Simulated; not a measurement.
# NaHf3Te: from a guess to a relaxed structure

The task: take a trial cell of NaHf3Te to zero force and stress.

Computed with an electronic-structure code (DFT PBE, scalar-relativistic, plane waves, PAW, unless a step's input says otherwise).

## (1) The system as given

The structure is cubic, space group Pm-3m (No. 221). The conventional cell has a = 4.904 Å, b = 4.904 Å, c = 4.904 Å, α = 90.00°, β = 90.00°, γ = 90.00°. Na (site symmetry m-3m) has 6 Hf at 2.45 Å as nearest neighbours. Hf (site symmetry 4/mmm) has 2 Na at 2.45 Å and 8 Hf at 3.47 Å and 4 Te at 3.47 Å as nearest neighbours. Te (site symmetry m-3m) has 12 Hf at 3.47 Å as nearest neighbours.

Structure file:

```cif
data_structure
_symmetry_space_group_name_H-M 'P 1'
_symmetry_Int_Tables_number 1
_cell_length_a 4.9042
_cell_length_b 4.9042
_cell_length_c 4.9042
_cell_angle_alpha 90.000
_cell_angle_beta 90.000
_cell_angle_gamma 90.000
_cell_volume 117.95
loop_
_atom_site_label
_atom_site_type_symbol
_atom_site_fract_x
_atom_site_fract_y
_atom_site_fract_z
_atom_site_occupancy
Na1 Na 0.00000 0.00000 0.00000 1
Hf1 Hf 0.50000 0.00000 0.00000 1
Hf2 Hf 0.00000 0.50000 0.00000 1
Hf3 Hf 0.00000 0.00000 0.50000 1
Te1 Te 0.50000 0.50000 0.50000 1
```

The cell is invented: random cell by space group and Wyckoff sites (Pm-3m, No. 221). The dimensions are guesses.

## (2) A first look at the guess

Contents of input.yaml:

```yaml
crystal:
  lattice:
    - [4.90420287, 0.0, 0.0]
    - [0.0, 4.90420287, 0.0]
    - [0.0, 0.0, 4.90420287]
  atoms:
    - { symbol: Na, position: [0.0, 0.0, 0.0] }
    - { symbol: Hf, position: [0.5, 0.0, 0.0] }
    - { symbol: Hf, position: [0.0, 0.5, 0.0] }
    - { symbol: Hf, position: [0.0, 0.0, 0.5] }
    - { symbol: Te, position: [0.5, 0.5, 0.5] }
basis:
  ecutwfc: 420
kpoints:
  mp_grid: { grid: [4, 4, 4] }
hamiltonian:
  xc: pbe
scf:
  occupations: { method: gaussian, width: 0.1 }
  lower_state_search: "off"
output:
  forces: true
  stress: true
  eigenvalues: true
```

On the command line:

```bash
$ dft run input.yaml --threads 1 --pin off --max-ram 2048MiB --backend cpu --events-out ev --progress --plain --runs-dir out
```

The log of the run, shortened:

```text
Warning: RAYON_NUM_THREADS=1 ignored (pool sized by the plan → 1); use --threads N
[...]
Pseudopotentials: kind: paw
Pseudopotential: Na, paw, valence charge 9, recommended cutoff 420 eV (normal), Na.paw
Pseudopotential: Hf, paw, valence charge 26, recommended cutoff 420 eV (normal), Hf.paw
Pseudopotential: Te, paw, valence charge 16, recommended cutoff 420 eV (normal), Te.paw
Functional definition: PBE
[...]
Crystal: 5 atoms, lattice volume = 117.952 Å³
Basis set: ecut = 420 eV, 2325 PW (Γ), exchange–correlation on 72×72×72 points (8 copies of the dense FFT grid, shifted against one another)
Bands: 62, of which v1, the nominal top of the filled ones, is band 52 counted from 1 (51 counted from 0)
Symmetry: 48 space group operations
Space group: Pm-3m (ITA 221), of the structure as read, at distance tolerance 4.9e-5 Å
k-points: 10 of 64
[...]
SCF iter   1: F=—  HF=-55623.561960 eV  |F-HF|=—  |Δ(HF+E_count)|=         —  Δρ=1.07e-2  dr2=4.61e-1  ethr=1.77e-3  ⟨swp⟩=5.7  Hψ=1992  notcnv=0
[...]
SCF iter   8: F=-55623.424255 eV  HF=-55623.424256 eV  |F-HF|=3.32e-8  |Δ(HF+E_count)|=   2.92e-7  Δρ=6.46e-6  dr2=4.78e-8  ethr=9.71e-11  ⟨swp⟩=10.3  Hψ=2963  notcnv=0
[...]
SCF converged after 8 iterations
Free energy (F): -55623.424255 eV
[...]
E sigma→0 (E₀):  -55623.400994 eV
Entropy (-TS):   -0.046522 eV (-9.304 meV/atom)
Fermi energy:    15.183242 eV
[...]
--- Forces (eV/Å), atoms counted from 1 ---
  atom   1  Na    -0.00000000     0.00000000     0.00000000
  atom   2  Hf     0.00000000    -0.00000000     0.00000000
  atom   3  Hf     0.00000000     0.00000000    -0.00000000
  atom   4  Hf     0.00000000     0.00000000    -0.00000000
  atom   5  Te     0.00000000     0.00000000    -0.00000000
[...]
--- Stress (GPa, compression-positive) ---
        2.545542       0.000000       0.000000
       -0.000000       2.545542       0.000000
        0.000000       0.000000       2.545542
  P = ⅓ Tr σ = 2.5455 GPa (25.455 kbar)
--- Band table (eV; the first three rows and the last of 10) ---
[...]
```

Wall time 5.3 s (1 thread of Intel Xeon Platinum 8259CL at 2.50GHz (Skylake/Cascade Lake), shared host); peak memory 0.52 GiB.

From the probe: pressure 2.5 GPa, largest force 0.00 eV/Å, gap on this mesh none (metal). A cheap, loose relaxation comes first.

## (3) Rough relaxation on the coarse mesh

Changes to input.yaml since step 2:

```diff
@@ -24 +24,6 @@
   eigenvalues: true
+relax:
+  adjacent_minimum: "off"
+  f_tol: 0.04
+  max_steps: 70
+  cell: { stress_tol: 0.4 }
```

On the command line:

```bash
$ dft run input.yaml --threads 1 --pin off --max-ram 2048MiB --backend cpu --events-out ev --progress --plain --runs-dir out
```

The log of the run, shortened:

```text
Warning: RAYON_NUM_THREADS=1 ignored (pool sized by the plan → 1); use --threads N
[...]
[... 5 set-up lines as earlier in the session ...]
[...]
Crystal: 5 atoms, lattice volume = 117.952 Å³
Basis set: ecut = 420 eV, 2325 PW (Γ), exchange–correlation on 72×72×72 points (8 copies of the dense FFT grid, shifted against one another)
Bands: 62, of which v1, the nominal top of the filled ones, is band 52 counted from 1 (51 counted from 0)
[... 2 set-up lines as earlier in the session ...]
k-points: 10 of 64
[...]
--- Stress (GPa, compression-positive) ---
        0.309836       0.000000       0.000000
        0.000000       0.309836       0.000000
        0.000000       0.000000       0.309836
  P = ⅓ Tr σ = 0.3098 GPa (3.098 kbar)
--- Band table (eV; the first three rows and the last of 10) ---
[...]
--- Relaxed structure (2 steps of the walk, 2 accepted, 1 SCFs on fresh bases) ---
  F+E_penalty+E_count = -55623.46458423 eV   max|allowed force component| = 1.430e-29 eV/Å   (the final SCF, on the basis selected at the relaxed cell)
  cell:  # Å, volume = 122.6192 Å³
    - [4.968052242392424, 7.864213939581212e-34, 0.0]
    - [7.864213939581212e-34, 4.968052242392424, 0.0]
    - [0.0, 0.0, 4.968052242392424]
  atoms:
    - { symbol: Na, position: [1.2476726778393412e-36, -9.62599924603508e-37, 3.528254703726006e-37] }
    - { symbol: Hf, position: [0.5, -1.1415693660968583e-36, -2.3521698024840034e-37] }
    - { symbol: Hf, position: [3.702110732605256e-36, 0.5, -3.0680475684573917e-38] }
    - { symbol: Hf, position: [3.7021107326052577e-36, -5.279598524053767e-37, 0.5] }
    - { symbol: Te, position: [0.5, 0.5, 0.5] }
```

Run time: 21 s. Hardware: 1 thread of Intel Xeon Platinum 8259CL at 2.50GHz (Skylake/Cascade Lake), shared host; peak memory 0.55 GiB.

Relaxation path:

```csv
step,energy from step 1 (eV/cell),largest force component (eV/Å),pressure (GPa),volume (Å³)
1,0.0000,0.0000,2.55,117.95
2,-0.0396,0.0000,0.31,122.62
3,-0.0403,0.0000,0.31,122.62
```

Step 1 is the start. Step 3 repeats the geometry before it on a plane-wave basis chosen anew for that cell, so its energy need not be comparable with the rows above.

|  | before | after | change |
| --- | --- | --- | --- |
| a (Å) | 4.904 | 4.968 | +1.3 % |
| b (Å) | 4.904 | 4.968 | +1.3 % |
| c (Å) | 4.904 | 4.968 | +1.3 % |
| volume (Å³/atom) | 23.59 | 24.52 | +4.0 % |
| shortest distance (Å) | 2.452 | 2.484 | +1.3 % |
| space group (0.01 Å) | Pm-3m | Pm-3m | same |

Forces and stress were held to the start's 48 operations: a distortion of lower symmetry was not tested.

## (4) Full relaxation

The end of the coarse run is made exact in the group found at a tolerance of 0.06 Å and reduced to its primitive cell.

Contents of input.yaml:

```yaml
crystal:
  lattice:
    - [4.9680522424, 0.0, 0.0]
    - [0.0, 4.9680522424, 0.0]
    - [0.0, 0.0, 4.9680522424]
  atoms:
    - { symbol: Na, position: [0.0, 0.0, 0.0] }
    - { symbol: Hf, position: [0.5, 0.0, 0.0] }
    - { symbol: Hf, position: [0.0, 0.5, 0.0] }
    - { symbol: Hf, position: [0.0, 0.0, 0.5] }
    - { symbol: Te, position: [0.5, 0.5, 0.5] }
basis:
  ecutwfc: 420
kpoints:
  mp_grid: { grid: [8, 8, 8] }
hamiltonian:
  xc: pbe
scf:
  occupations: { method: gaussian, width: 0.1 }
output:
  forces: true
  stress: true
  eigenvalues: true
relax:
  adjacent_minimum: "off"
  f_tol: 0.01
  max_steps: 80
  cell: { stress_tol: 0.05 }
```

On the command line:

```bash
$ dft run input.yaml --threads 1 --pin off --max-ram 2048MiB --backend cpu --events-out ev --progress --plain --runs-dir out
```

The log of the run, shortened:

```text
Warning: RAYON_NUM_THREADS=1 ignored (pool sized by the plan → 1); use --threads N
[...]
[... 5 set-up lines as earlier in the session ...]
[...]
Crystal: 5 atoms, lattice volume = 122.619 Å³
Basis set: ecut = 420 eV, 2373 PW (Γ), exchange–correlation on 72×72×72 points (8 copies of the dense FFT grid, shifted against one another)
Bands: 62, of which v1, the nominal top of the filled ones, is band 52 counted from 1 (51 counted from 0)
[... 1 set-up line as earlier in the session ...]
Space group: Pm-3m (ITA 221), of the structure as read, at distance tolerance 5.0e-5 Å
k-points: 35 of 512
[...]
       -0.000000       0.046739       0.000000
       -0.000000       0.000000       0.046739
  P = ⅓ Tr σ = 0.0467 GPa (0.467 kbar)
--- Band table (eV; the first three rows and the last of 35) ---
[...]
--- Relaxed structure (2 steps of the walk, 2 accepted, 1 SCFs on fresh bases) ---
  F+E_penalty+E_count = -55623.54772456 eV   max|allowed force component| = 1.533e-29 eV/Å   (the final SCF, on the basis selected at the relaxed cell)
  cell:  # Å, volume = 123.8647 Å³
    - [4.984816800817077, 6.419766481290786e-35, -1.925929944387236e-34]
    - [1.2839532962581572e-34, 4.984816800817077, 3.209883240645393e-35]
    - [-1.6049416203226964e-34, 3.209883240645393e-35, 4.984816800817077]
  atoms:
    - { symbol: Na, position: [-8.787027579985447e-35, 2.713640870289623e-35, -2.5844198764663087e-36] }
    - { symbol: Hf, position: [0.5, -5.685723728225877e-35, -2.5844198764663107e-36] }
    - { symbol: Hf, position: [7.365596647928978e-35, 0.5, -1.5506519258797848e-35] }
    - { symbol: Hf, position: [9.045469567632074e-36, 1.4214309320564694e-35, 0.5] }
    - { symbol: Te, position: [0.5, 0.5, 0.5] }
```

It took 83 s on 1 thread of Intel Xeon Platinum 8259CL at 2.50GHz (Skylake/Cascade Lake), shared host; peak memory 0.65 GiB.

Step by step:

```
step  E - E(step 1) (eV/cell)  largest force component (eV/Å)  pressure (GPa)  volume (Å³)
   1                   0.0000                          0.0000            0.60       122.62
   2                  -0.0023                          0.0000            0.05       123.86
   3                  -0.0025                          0.0000            0.05       123.86
```

Step 1 is the start. Step 3 repeats the geometry before it on a plane-wave basis chosen anew for that cell, so its energy need not be comparable with the rows above.

|  | before | after | change |
| --- | --- | --- | --- |
| a (Å) | 4.968 | 4.985 | +0.3 % |
| b (Å) | 4.968 | 4.985 | +0.3 % |
| c (Å) | 4.968 | 4.985 | +0.3 % |
| volume (Å³/atom) | 24.52 | 24.77 | +1.0 % |
| shortest distance (Å) | 2.484 | 2.492 | +0.3 % |
| space group (0.01 Å) | Pm-3m | Pm-3m | same |

The run keeps the 48 symmetry operations of the start, so it could not have lowered the symmetry.

## (5) Results

| quantity | value |
| --- | --- |
| symmetry at the end (tolerance 0.05 Å) | space group Pm-3m (No. 221) |
| conventional cell | a = 4.985 Å, b = 4.985 Å, c = 4.985 Å, α = 90.00°, β = 90.00°, γ = 90.00° |
| volume | 24.77 Å³/atom |
| energy over the elements | +1.39 eV/atom |
| gap on the mesh | none (metal) |

The space group Pm-3m (No. 221) is kept, and the volume per atom grows by 5.0 % from the first guess. The formation energy is positive, so the separate elements lie lower. No finished test with a distortion of lower symmetry is shown, so the end may be a saddle point. The runs treat Hf, Te without spin-orbit coupling.
